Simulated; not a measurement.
**BiSb2O2: one candidate of a structure search**

The task: take a trial cell of BiSb2O2 to zero force and stress.

Program: an electronic-structure code. Level of theory: DFT PBE, scalar-relativistic, plane waves, PAW. These are calculated values, not measurements.

## Step 1: The structure to begin with

Symmetry: P-3m1, No. 164, trigonal system. The conventional cell has a = 4.001 Å, b = 4.001 Å, c = 6.973 Å, α = 90.00°, β = 90.00°, γ = 120.00°. Around Sb (site symmetry 3m) lie 4 O at 2.39 to 2.42 Å. Bi (site symmetry -3m) is surrounded by 6 Sb at 3.03 Å and 6 O at 3.47 Å. Around O (site symmetry 3m) lie 4 Sb at 2.39 to 2.42 Å and 3 Bi at 3.47 Å.

Structure file:

```
Sb Bi O
1.0
     4.00144    0.00000    0.00000
    -2.00072    3.46535    0.00000
     0.00000    0.00000    6.97339
Sb Bi O
2 1 2
Direct
  0.33333 0.66667 0.28180
  0.66667 0.33333 0.71820
  0.00000 0.00000 0.00000
  0.33333 0.66667 0.62900
  0.66667 0.33333 0.37100
```

The cell is invented: species swapped into a database cell of Tm2SO2 (P-3m1, No. 164), with Sb on the Tm sites and Bi on the S sites. The dimensions are guesses.

## Step 2: The guess as it stands, on a coarse mesh

input.yaml

```yaml
crystal:
  lattice:
    - [4.00143703, 0.0, 0.0]
    - [-2.00071852, 3.46534612, 0.0]
    - [0.0, 0.0, 6.9733857]
  atoms:
    - { symbol: Sb, position: [0.33333333, 0.66666667, 0.2818] }
    - { symbol: Sb, position: [0.66666667, 0.33333333, 0.7182] }
    - { symbol: Bi, position: [0.0, 0.0, 0.0] }
    - { symbol: O, position: [0.33333333, 0.66666667, 0.62900001] }
    - { symbol: O, position: [0.66666667, 0.33333333, 0.37099999] }
basis:
  ecutwfc: 420
kpoints:
  mp_grid: { grid: [6, 6, 4] }
hamiltonian:
  xc: pbe
scf:
  occupations: { method: gaussian, width: 0.1 }
  lower_state_search: "off"
output:
  forces: true
  stress: true
  eigenvalues: true
```

On the command line:

```sh
> dft run input.yaml --threads 1 --pin off --max-ram 2560MiB --backend cpu --events-out ev --progress --plain --runs-dir out
```

Standard output, shortened:

```text
Warning: RAYON_NUM_THREADS=1 ignored (pool sized by the plan → 1); use --threads N
[...]
Pseudopotentials: kind: paw
Pseudopotential: Sb, paw, valence charge 15, recommended cutoff 420 eV (normal), Sb.paw
Pseudopotential: Bi, paw, valence charge 15, recommended cutoff 420 eV (normal), Bi.paw
Pseudopotential: O, paw, valence charge 6, recommended cutoff 420 eV (normal), O.paw
Functional definition: PBE
[...]
Crystal: 5 atoms, lattice volume = 96.696 Å³
Basis set: ecut = 420 eV, 1919 PW (Γ), exchange–correlation on 54×54×96 points (8 copies of the dense FFT grid, shifted against one another)
Bands: 35, of which v1, the nominal top of the filled ones, is band 29 counted from 1 (28 counted from 0)
Symmetry: 12 space group operations
Space group: P-3m1 (ITA 164), of the structure as read, at distance tolerance 4.6e-5 Å
k-points: 24 of 144
[...]
SCF iter   1: F=—  HF=-26496.821521 eV  |F-HF|=—  |Δ(HF+E_count)|=         —  Δρ=5.04e-3  dr2=2.74e-2  ethr=1.77e-3  ⟨swp⟩=6.8  Hψ=3589  notcnv=0
[...]
SCF iter   8: F=-26496.814561 eV  HF=-26496.814561 eV  |F-HF|=2.47e-9  |Δ(HF+E_count)|=   2.86e-8  Δρ=2.99e-6  dr2=8.70e-9  ethr=1.75e-10  ⟨swp⟩=9.8  Hψ=3742  notcnv=0
[...]
SCF converged after 8 iterations
Free energy (F): -26496.814561 eV
[...]
E sigma→0 (E₀):  -26496.806686 eV
Entropy (-TS):   -0.015750 eV (-3.150 meV/atom)
Fermi energy:    11.057661 eV
[...]
--- Forces (eV/Å), atoms counted from 1 ---
  atom   1  Sb     0.00000000     0.00000000     1.87604279
  atom   2  Sb    -0.00000000    -0.00000000    -1.87604279
  atom   3  Bi    -0.00000000     0.00000000     0.00000000
  atom   4  O     -0.00000000     0.00000000    -0.66489783
  atom   5  O      0.00000000    -0.00000000     0.66489783
[...]
--- Stress (GPa, compression-positive) ---
        3.583499       0.000000       0.000000
        0.000000       3.583499       0.000000
        0.000000       0.000000       5.035191
  P = ⅓ Tr σ = 4.0674 GPa (40.674 kbar)
--- Band table (eV; the first three rows and the last of 24) ---
[...]
```

Wall time 11 s (1 thread of Intel Xeon at 2.50GHz (Skylake/Cascade Lake), shared host); peak memory 0.41 GiB.

From the probe: pressure 4.1 GPa, largest force 1.88 eV/Å, gap on this mesh none (metal). A cheap, loose relaxation comes first.

## Step 3: Coarse relaxation

Changes to input.yaml since step 2:

```diff
@@ -24 +24,6 @@
   eigenvalues: true
+relax:
+  adjacent_minimum: "off"
+  f_tol: 0.04
+  max_steps: 70
+  cell: { stress_tol: 0.4 }
```

On the command line:

```sh
> dft run input.yaml --threads 1 --pin off --max-ram 2560MiB --backend cpu --events-out ev --progress --plain --runs-dir out
```

Standard output:

```text
Warning: RAYON_NUM_THREADS=1 ignored (pool sized by the plan → 1); use --threads N
Engine: dft, x86_64-unknown-linux-gnu
Pseudopotentials: kind: paw
Pseudopotential: Sb, paw, valence charge 15, recommended cutoff 420 eV (normal), Sb.paw
Pseudopotential: Bi, paw, valence charge 15, recommended cutoff 420 eV (normal), Bi.paw
Pseudopotential: O, paw, valence charge 6, recommended cutoff 420 eV (normal), O.paw
Functional definition: PBE
  parameter kappa = 0.804
  parameter beta = 0.06672455060314922
  exchange = pbe_x(kappa = kappa, mu = beta*pi^2/3)
  correlation = pbe_c(beta = beta)
Crystal: 5 atoms, lattice volume = 96.696 Å³
Basis set: ecut = 420 eV, 1919 PW (Γ), exchange–correlation on 54×54×96 points (8 copies of the dense FFT grid, shifted against one another)
Bands: 35, of which v1, the nominal top of the filled ones, is band 29 counted from 1 (28 counted from 0)
Symmetry: 12 space group operations
Space group: P-3m1 (ITA 164), of the structure as read, at distance tolerance 4.6e-5 Å
k-points: 24 of 144
Non-local potential: Sb, projectors of the file, l = 0: 2, l = 1: 2, l = 2: 2, l = 3: 2
Non-local potential: Bi, projectors of the file, l = 0: 2, l = 1: 2, l = 2: 2, l = 3: 2
Non-local potential: O, projectors of the file, l = 0: 2, l = 1: 2, l = 2: 1
PAW form: soft (Blöchl's): semilocal exchange-correlation on the pseudo side does not see the compensation charge
PAW one-centre angular grid: Sb, 590 points (default); XC on 64 Gauss nodes
PAW one-centre angular grid: Bi, 590 points (default); XC on 64 Gauss nodes
PAW one-centre angular grid: O, 110 points (default); XC on 64 Gauss nodes
Initial density: superposition of atomic densities (neutral atoms: chi_scale 0, normalization atom), corrected by the library's trained network
Initial wavefunctions: pseudopotential atomic-orbital guess
Functional: x = pbe(κ = 0.804, μ = 0.2195149727645171), c = pbe(β = 0.06672455060314922)
SCF iter   1: F=—  HF=-26496.821521 eV  |F-HF|=—  |Δ(HF+E_count)|=         —  Δρ=5.04e-3  dr2=2.74e-2  ethr=1.77e-3  ⟨swp⟩=6.8  Hψ=3589  notcnv=0
preconditioner: auto → LDOS  [metal: Δε(μ)=0.081 eV  Ē_g=14.394 eV  σ=0.100 eV  W_gap=0.43  n_scr=22 (ndim 8)  ℏωp=23.0 eV  f_vac=0.023  D(μ)=2.90/eV (n_scr^D=22)  β→1.0]
SCF iter   2: F=—  HF=-26496.815554 eV  |F-HF|=—  |Δ(HF+E_count)|=   5.97e-3  Δρ=1.71e-3  dr2=4.37e-3  ethr=4.81e-5  ⟨swp⟩=2.2  Hψ=1559  notcnv=0
SCF iter   3: F=—  HF=-26496.814860 eV  |F-HF|=—  |Δ(HF+E_count)|=   6.93e-4  Δρ=9.90e-4  dr2=9.22e-4  ethr=7.66e-6  ⟨swp⟩=2.0  Hψ=1478  notcnv=0
SCF iter   4: F=—  HF=-26496.814616 eV  |F-HF|=—  |Δ(HF+E_count)|=   2.44e-4  Δρ=4.11e-4  dr2=2.11e-4  ethr=1.62e-6  ⟨swp⟩=2.0  Hψ=1473  notcnv=0
SCF iter   5: F=—  HF=-26496.814576 eV  |F-HF|=—  |Δ(HF+E_count)|=   4.01e-5  Δρ=1.41e-4  dr2=2.77e-5  ethr=3.70e-7  ⟨swp⟩=2.1  Hψ=1468  notcnv=0
SCF iter   6: F=—  HF=-26496.814561 eV  |F-HF|=—  |Δ(HF+E_count)|=   1.48e-5  Δρ=3.16e-5  dr2=1.85e-6  ethr=4.86e-8  ⟨swp⟩=2.4  Hψ=1320  notcnv=0
SCF iter   7: F=—  HF=-26496.814561 eV  |F-HF|=—  |Δ(HF+E_count)|=   2.02e-7  Δρ=1.22e-5  dr2=1.92e-7  ethr=3.25e-9  ⟨swp⟩=3.0  Hψ=1542  notcnv=0
SCF iter   8: F=-26496.814561 eV  HF=-26496.814561 eV  |F-HF|=2.48e-9  |Δ(HF+E_count)|=   2.84e-8  Δρ=2.99e-6  dr2=8.71e-9  ethr=1.75e-10  ⟨swp⟩=9.8  Hψ=3726  notcnv=0
SCF 1 converged in 8 iterations: F = -26496.814561 eV  dr2 = 8.71e-9
relax step   1: F+E_penalty+E_count = -26496.81456075 eV  Δ(F+E_penalty+E_count) = +0.000e0 eV  max|allowed force component| = 1.876e0 eV/Å  Δτ_max = 0.0000 Å  P = +4.067 GPa  Ω = 96.696 Å³  (8 SCF iters, dr2 threshold 1.00e-7 eV, accepted)
Crystal: 5 atoms, lattice volume = 102.362 Å³
Basis set: ecut = 420 eV, 2005 PW (Γ), exchange–correlation on 54×54×96 points (8 copies of the dense FFT grid, shifted against one another)
Initial density: handed on by an earlier stage of this run
Initial wavefunctions: those handed on with the density
iter 1 solved again at ethr=2.33e-4 eV; its pass at ethr=3.10e-3 eV (dr2=1.33e-1 eV) is discarded
SCF iter   1: F=—  HF=-26497.413499 eV  |F-HF|=—  |Δ(HF+E_count)|=         —  Δρ=1.12e-2  dr2=1.30e-1  ethr=2.33e-4  ⟨swp⟩=1.1  Hψ=4386  notcnv=0
preconditioner: auto → LDOS  [metal: Δε(μ)=0.058 eV  Ē_g=14.147 eV  σ=0.100 eV  W_gap=0.31  n_scr=22 (ndim 8)  ℏωp=22.3 eV  f_vac=0.018  D(μ)=2.43/eV (n_scr^D=22)  β→1.0]
SCF iter   2: F=—  HF=-26497.408183 eV  |F-HF|=—  |Δ(HF+E_count)|=   5.32e-3  Δρ=4.34e-3  dr2=1.79e-2  ethr=2.28e-4  ⟨swp⟩=2.0  Hψ=1681  notcnv=0
SCF iter   3: F=—  HF=-26497.403758 eV  |F-HF|=—  |Δ(HF+E_count)|=   4.42e-3  Δρ=2.01e-3  dr2=8.78e-3  ethr=3.14e-5  ⟨swp⟩=2.0  Hψ=1678  notcnv=0
SCF iter   4: F=—  HF=-26497.402416 eV  |F-HF|=—  |Δ(HF+E_count)|=   1.34e-3  Δρ=1.20e-3  dr2=1.53e-3  ethr=1.54e-5  ⟨swp⟩=2.3  Hψ=1392  notcnv=0
SCF iter   5: F=—  HF=-26497.402130 eV  |F-HF|=—  |Δ(HF+E_count)|=   2.86e-4  Δρ=2.47e-4  dr2=1.33e-4  ethr=2.69e-6  ⟨swp⟩=2.8  Hψ=1511  notcnv=0
SCF iter   6: F=—  HF=-26497.402189 eV  |F-HF|=—  |Δ(HF+E_count)|=   5.87e-5  Δρ=4.73e-5  dr2=3.25e-6  ethr=2.34e-7  ⟨swp⟩=1.8  Hψ=1053  notcnv=0
SCF iter   7: F=-26497.402189 eV  HF=-26497.402189 eV  |F-HF|=8.75e-9  |Δ(HF+E_count)|=   3.06e-7  Δρ=7.94e-6  dr2=6.15e-8  ethr=8.77e-10  ⟨swp⟩=7.1  Hψ=4044  notcnv=0
SCF 2 converged in 7 iterations: F = -26497.402189 eV  dr2 = 6.15e-8
relax step   2: F+E_penalty+E_count = -26497.40218883 eV  Δ(F+E_penalty+E_count) = -5.876e-1 eV  max|allowed force component| = 6.753e-1 eV/Å  Δτ_max = 0.1903 Å  P = +0.969 GPa  Ω = 102.362 Å³  energy of the carried Pulay correction = -9.475e-3 eV  (7 SCF iters, dr2 threshold 5.00e-7 eV, accepted)
Crystal: 5 atoms, lattice volume = 104.398 Å³
Basis set: ecut = 420 eV, 2077 PW (Γ), exchange–correlation on 54×54×96 points (8 copies of the dense FFT grid, shifted against one another)
iter 1 solved again at ethr=2.10e-4 eV; its pass at ethr=3.10e-3 eV (dr2=1.19e-1 eV) is discarded
SCF iter   1: F=—  HF=-26497.630258 eV  |F-HF|=—  |Δ(HF+E_count)|=         —  Δρ=9.25e-3  dr2=1.19e-1  ethr=2.10e-4  ⟨swp⟩=1.0  Hψ=4732  notcnv=0
preconditioner: auto → LDOS  [metal: Δε(μ)=0.021 eV  Ē_g=8.066 eV  σ=0.100 eV  W_gap=0.12  n_scr=34 (ndim 8)  ℏωp=17.4 eV  f_vac=0.012  D(μ)=2.20/eV (n_scr^D=10)  β→1.0]
SCF iter   2: F=—  HF=-26497.629016 eV  |F-HF|=—  |Δ(HF+E_count)|=   1.24e-3  Δρ=6.02e-3  dr2=4.73e-2  ethr=2.10e-4  ⟨swp⟩=2.2  Hψ=1687  notcnv=0
SCF iter   3: F=—  HF=-26497.614818 eV  |F-HF|=—  |Δ(HF+E_count)|=   1.42e-2  Δρ=1.43e-3  dr2=3.27e-3  ethr=8.29e-5  ⟨swp⟩=2.0  Hψ=1679  notcnv=0
SCF iter   4: F=—  HF=-26497.614118 eV  |F-HF|=—  |Δ(HF+E_count)|=   6.99e-4  Δρ=2.45e-4  dr2=6.89e-5  ethr=5.74e-6  ⟨swp⟩=2.2  Hψ=1483  notcnv=0
SCF iter   5: F=—  HF=-26497.614372 eV  |F-HF|=—  |Δ(HF+E_count)|=   2.54e-4  Δρ=5.29e-5  dr2=2.78e-6  ethr=1.21e-7  ⟨swp⟩=2.0  Hψ=1059  notcnv=0
SCF iter   6: F=-26497.614374 eV  HF=-26497.614374 eV  |F-HF|=7.58e-8  |Δ(HF+E_count)|=   1.78e-6  Δρ=1.84e-5  dr2=3.46e-7  ethr=8.77e-10  ⟨swp⟩=7.5  Hψ=4060  notcnv=0
SCF 3 converged in 6 iterations: F = -26497.614374 eV  dr2 = 3.46e-7
relax step   3: F+E_penalty+E_count = -26497.61437392 eV  Δ(F+E_penalty+E_count) = -2.122e-1 eV  max|allowed force component| = 3.587e-1 eV/Å  Δτ_max = 0.1251 Å  P = +0.732 GPa  Ω = 104.398 Å³  energy of the carried Pulay correction = -1.275e-2 eV  (6 SCF iters, dr2 threshold 5.00e-7 eV, accepted)
[... from here on, the SCF cycles and remarks between the steps are left out ...]
relax step   4: F+E_penalty+E_count = -26497.70522007 eV  Δ(F+E_penalty+E_count) = -9.085e-2 eV  max|allowed force component| = 2.634e-1 eV/Å  Δτ_max = 0.0450 Å  P = -1.398 GPa  Ω = 105.747 Å³  energy of the carried Pulay correction = -1.488e-2 eV  (6 SCF iters, dr2 threshold 5.00e-7 eV, accepted)
relax step   5: F+E_penalty+E_count = -26497.69860079 eV  Δ(F+E_penalty+E_count) = +6.619e-3 eV  max|allowed force component| = 4.771e-1 eV/Å  Δτ_max = 0.0270 Å  P = +1.725 GPa  Ω = 101.850 Å³  energy of the carried Pulay correction = -8.641e-3 eV  (7 SCF iters, dr2 threshold 5.00e-7 eV, rejected (line search))
relax step   6: F+E_penalty+E_count = -26497.74363263 eV  Δ(F+E_penalty+E_count) = -3.841e-2 eV  max|allowed force component| = 5.526e-2 eV/Å  Δτ_max = 0.0262 Å  P = -0.165 GPa  Ω = 103.570 Å³  energy of the carried Pulay correction = -1.143e-2 eV  (8 SCF iters, accepted)
relax step   7: F+E_penalty+E_count = -26497.74602417 eV  Δ(F+E_penalty+E_count) = -2.392e-3 eV  max|allowed force component| = 2.473e-2 eV/Å  Δτ_max = 0.0085 Å  P = +0.077 GPa  Ω = 103.055 Å³  energy of the carried Pulay correction = -1.060e-2 eV  (6 SCF iters, dr2 threshold 1.91e-7 eV, accepted)
relax step   8: F+E_penalty+E_count = -26497.81754790 eV  Δ(F+E_penalty+E_count) = -7.152e-2 eV  max|allowed force component| = 1.601e-2 eV/Å  Δτ_max = 0.0000 Å  P = +0.929 GPa  Ω = 103.055 Å³  stress off target by 2.33e0 GPa  SCF on the basis re-selected at this cell (its energy is not comparable with the rows above)  (7 SCF iters)
relax step   9: F+E_penalty+E_count = -26497.83333798 eV  Δ(F+E_penalty+E_count) = -1.579e-2 eV  max|allowed force component| = 2.747e-2 eV/Å  Δτ_max = 0.0074 Å  P = +0.061 GPa  Ω = 104.267 Å³  energy of the carried Pulay correction = -2.235e-3 eV  (6 SCF iters, dr2 threshold 5.00e-7 eV, accepted)
relax step  10: F+E_penalty+E_count = -26497.83632522 eV  Δ(F+E_penalty+E_count) = -2.987e-3 eV  max|allowed force component| = 2.804e-2 eV/Å  Δτ_max = 0.0000 Å  P = +0.070 GPa  Ω = 104.267 Å³  stress off target by 4.62e-1 GPa  SCF on the basis re-selected at this cell (its energy is not comparable with the rows above)  (6 SCF iters)
relax step  11: F+E_penalty+E_count = -26497.83797703 eV  Δ(F+E_penalty+E_count) = -1.652e-3 eV  max|allowed force component| = 1.531e-2 eV/Å  Δτ_max = 0.0084 Å  P = +0.042 GPa  Ω = 104.309 Å³  energy of the carried Pulay correction = -1.036e-4 eV  (6 SCF iters, dr2 threshold 5.00e-7 eV, accepted)
iter 1 solved again at ethr=4.28e-7 eV; its pass at ethr=3.10e-3 eV (dr2=2.44e-4 eV) is discarded
SCF iter   1: F=—  HF=-26497.838079 eV  |F-HF|=—  |Δ(HF+E_count)|=         —  Δρ=6.19e-5  dr2=2.55e-7  ethr=4.28e-7  ⟨swp⟩=3.3  Hψ=5646  notcnv=0
eigensolver tolerance schedule: the retry pair's looser diagonalisation over-reported the residual by 954.62 of it (diagonalisation noise at 0.15 of the residual, at the tolerance the schedule requests for it); recorded, not acted on — ethr = c·dr2/N_el stays at c = 1.0e-1
preconditioner: auto → Kerker (q_TF=auto, 2.467 Å⁻¹)  [metal: Δε(μ)=0.062 eV  Ē_g=7.986 eV  σ=0.100 eV  W_gap=0.33  n_scr=36 (ndim 8)  ℏωp=17.4 eV  f_vac=0.009  D(μ)=0.89/eV (n_scr^D=2)]
SCF iter   2: F=—  HF=-26497.838078 eV  |F-HF|=—  |Δ(HF+E_count)|=   8.46e-7  Δρ=3.19e-5  dr2=8.04e-8  ethr=4.47e-10  ⟨swp⟩=3.0  Hψ=1655  notcnv=0
SCF iter   3: F=—  HF=-26497.838086 eV  |F-HF|=—  |Δ(HF+E_count)|=   8.01e-6  Δρ=3.96e-6  dr2=1.09e-8  ethr=1.41e-10  ⟨swp⟩=2.0  Hψ=1279  notcnv=0
SCF iter   4: F=—  HF=-26497.838086 eV  |F-HF|=—  |Δ(HF+E_count)|=   6.75e-8  Δρ=1.49e-6  dr2=5.31e-9  ethr=1.91e-11  ⟨swp⟩=2.5  Hψ=1235  notcnv=0
iter 5 did not close the SCF: its close was put off for the readings that it lacked (scf_convergence_deferred on its scf_iter line)
SCF iter   5: F=-26497.838086 eV  HF=-26497.838086 eV  |F-HF|=8.00e-10  |Δ(HF+E_count)|=   4.39e-9  Δρ=9.73e-7  dr2=1.15e-9  ethr=9.32e-12  ⟨swp⟩=2.0  Hψ=1280  notcnv=0
SCF iter   6: F=-26497.838086 eV  HF=-26497.838086 eV  |F-HF|=1.27e-10  |Δ(HF+E_count)|=  7.64e-11  Δρ=4.64e-7  dr2=1.57e-10  ethr=2.02e-12  ⟨swp⟩=2.1  Hψ=2452  notcnv=0
SCF 12 converged in 6 iterations: F = -26497.838086 eV  dr2 = 1.57e-10
relax step  12: F+E_penalty+E_count = -26497.83808615 eV  Δ(F+E_penalty+E_count) = -1.091e-4 eV  max|allowed force component| = 1.538e-2 eV/Å  Δτ_max = 0.0000 Å  P = +0.043 GPa  Ω = 104.309 Å³  stress off target by 9.70e-2 GPa  SCF on the basis re-selected at this cell (its energy is not comparable with the rows above)  (6 SCF iters)
basis re-selected at this cell: Δ(F+E_penalty+E_count) = -1.091e-4 eV, ΔP = +0.001 GPa vs the last step (what re-selecting the basis moved, of the pressure what is left beyond the Pulay correction that the steps carried, after the strain that the cell walked since its last selection, with what the two solves' SCF thresholds leave and, on support functions, any second-order correction that the steps lacked; it is no measure of the basis error at this ecutwfc). This SCF's stress stands 9.70e-2 GPa from its target on what of the cell is left free (relax.cell.stress_tol is 4.00e-1 GPa) and its largest allowed force component is 1.54e-2 eV/Å (relax.f_tol is 4.00e-2 eV/Å): within both
SCF converged after 6 iterations
Free energy (F): -26497.838086 eV
Harris-Foulkes:  -26497.838086 eV  (|F-HF|=1.27e-10)
Internal energy: -26497.833656 eV  (E = F + TS)
E sigma→0 (E₀):  -26497.835871 eV
Entropy (-TS):   -0.004430 eV (-0.886 meV/atom)
Fermi energy:    10.631669 eV
--- Per-component energies (eV) ---
  E_band       = -422.349484
  E_kinetic    = 1061.935807
  E_local      = -5364.551643  (includes V_loc(G=0)·N_el)
  E_nonlocal   = 1377.393070
  E_hartree    = 2182.434151
  E_xc         = -575.023925
  E_vxc        = -523.893659  (∫ρ·V_xc dr)
  E_paw        = -20125.081043  (= ΣΔE_a)
  E_vpaw       = -1338.104991  (= ΣTr[D̂ρ^β])
  E_aug_tail   = 0.004220  (compensation charges beyond the density's cutoff)
  E_ewald      = -5054.944293
  E_smearing   = -0.004430  (= −TS)
  E_closure    = 0.000000  (closes the sum)
  Σ components = -26497.838086   (vs F -26497.838086, Δ=0.00e0)
--- Forces (eV/Å), atoms counted from 1 ---
  atom   1  Sb     0.00000000    -0.00000000     0.01538120
  atom   2  Sb    -0.00000000     0.00000000    -0.01538120
  atom   3  Bi     0.00000000    -0.00000000     0.00000000
  atom   4  O      0.00000000     0.00000000     0.00675621
  atom   5  O     -0.00000000     0.00000000    -0.00675621
  max |Σ_I F_I| component: 1.85e-17 eV/Å
--- Stress (GPa, compression-positive) ---
        0.016305      -0.000000       0.000000
       -0.000000       0.016305      -0.000000
        0.000000      -0.000000       0.097023
  P = ⅓ Tr σ = 0.0432 GPa (0.432 kbar)
--- Band table (eV; the first three rows and the last of 24) ---
  k-point 0: bands = ["-19.4836", "-19.4836", "-19.4831", "-19.4831", "-19.4515", "-19.4438", "-19.4438", "-19.4369", "-19.4327", "-19.4327", "-11.9273", "-11.9273", "-11.8923", "-11.8741", "-11.8741", "-9.5866", "-8.1507", "-1.2389", "0.5830", "3.2773", "4.8451", "5.1879", "5.1879", "6.3629", "6.3629", "6.9455", "9.9033", "12.0220", "12.0220", "12.5682", "13.3312", "13.3312", "13.9836", "13.9836", "14.9480"]
  k-point 1: bands = ["-19.4836", "-19.4836", "-19.4831", "-19.4831", "-19.4515", "-19.4438", "-19.4438", "-19.4368", "-19.4328", "-19.4328", "-11.9273", "-11.9273", "-11.8922", "-11.8741", "-11.8741", "-9.5862", "-8.1520", "-1.3069", "0.9251", "2.7497", "4.7810", "5.1879", "5.1879", "6.3629", "6.3629", "7.6018", "9.7898", "12.1322", "12.1322", "12.2721", "12.9590", "12.9590", "14.2987", "14.2987", "14.7054"]
  k-point 2: bands = ["-19.4836", "-19.4836", "-19.4831", "-19.4831", "-19.4516", "-19.4437", "-19.4437", "-19.4367", "-19.4328", "-19.4328", "-11.9273", "-11.9273", "-11.8921", "-11.8741", "-11.8741", "-9.5857", "-8.1534", "-1.3654", "1.6896", "1.8306", "4.7498", "5.1878", "5.1878", "6.3627", "6.3627", "8.3700", "9.5149", "11.9334", "12.3826", "12.3826", "12.5508", "12.5508", "14.5117", "14.5117", "14.5308"]
  k-point 23: bands = ["-19.4881", "-19.4881", "-19.4702", "-19.4682", "-19.4525", "-19.4502", "-19.4502", "-19.4355", "-19.4215", "-19.4215", "-11.9007", "-11.9007", "-11.8905", "-11.8905", "-11.8561", "-8.4878", "-8.4878", "0.5084", "0.5084", "0.7353", "3.1664", "5.1615", "5.6580", "5.6580", "6.9125", "6.9125", "9.0881", "9.1853", "9.1853", "12.0842", "12.4819", "12.4819", "13.8822", "13.8822", "14.4103"]
--- Relaxed structure (9 steps of the walk, 8 accepted, 3 SCFs on fresh bases) ---
  F+E_penalty+E_count = -26497.83808615 eV   max|allowed force component| = 1.538e-2 eV/Å   (the final SCF, on the basis selected at the relaxed cell)
  cell:  # Å, volume = 104.3090 Å³
    - [3.8261403958075757, 2.760287347481783e-9, 3.4891985821957785e-17]
    - [-1.9130702002942666, 3.313534779835064, -1.232595164407831e-32]
    - [6.08069733539926e-17, 3.5106922493024527e-17, 8.22752384740176]
  atoms:
    - { symbol: Sb, position: [0.3333333333333333, 0.6666666666666665, 0.31685000338176744] }
    - { symbol: Sb, position: [0.6666666666666666, 0.3333333333333333, 0.6831499966182325] }
    - { symbol: Bi, position: [-6.6333112634343695e-34, -1.755301927744543e-34, 1.1940645538491692e-18] }
    - { symbol: O, position: [0.3333333333333333, 0.6666666666666665, 0.5998430193323054] }
    - { symbol: O, position: [0.6666666666666666, 0.3333333333333333, 0.4001569806676949] }
```

Run time: 2.2 min. Hardware: 1 thread of Intel Xeon at 2.50GHz (Skylake/Cascade Lake), shared host; peak memory 0.44 GiB.

Step by step:

```csv
step,energy from step 1 (eV/cell),largest force component (eV/Å),pressure (GPa),volume (Å³)
1,0.0000,1.8760,4.07,96.70
2,-0.5876,0.6753,0.97,102.36
3,-0.7998,0.3587,0.73,104.40
4,-0.8907,0.2634,-1.40,105.75
5,-0.8840,0.4771,1.72,101.85
6,-0.9291,0.0553,-0.16,103.57
7,-0.9315,0.0247,0.08,103.05
8,-1.0030,0.0160,0.93,103.05
9,-1.0188,0.0275,0.06,104.27
10,-1.0218,0.0280,0.07,104.27
11,-1.0234,0.0153,0.04,104.31
12,-1.0235,0.0154,0.04,104.31
```

Step 1 is the start. Steps 8, 10, 12 each repeat the geometry before them on a plane-wave basis chosen anew, so the energy can jump there without any move. Step 5 was tried and not accepted.

|  | before | after | change |
| --- | --- | --- | --- |
| a (Å) | 4.001 | 3.826 | -4.4 % |
| b (Å) | 4.001 | 3.826 | -4.4 % |
| c (Å) | 6.973 | 8.228 | +18.0 % |
| volume (Å³/atom) | 19.34 | 20.86 | +7.9 % |
| shortest distance (Å) | 2.393 | 2.313 | -3.3 % |
| space group (0.01 Å) | P-3m1 | P-3m1 | same |

Forces and stress were held to the start's 12 operations: a distortion of lower symmetry was not tested.

(Part 1 of 2 ends here.)
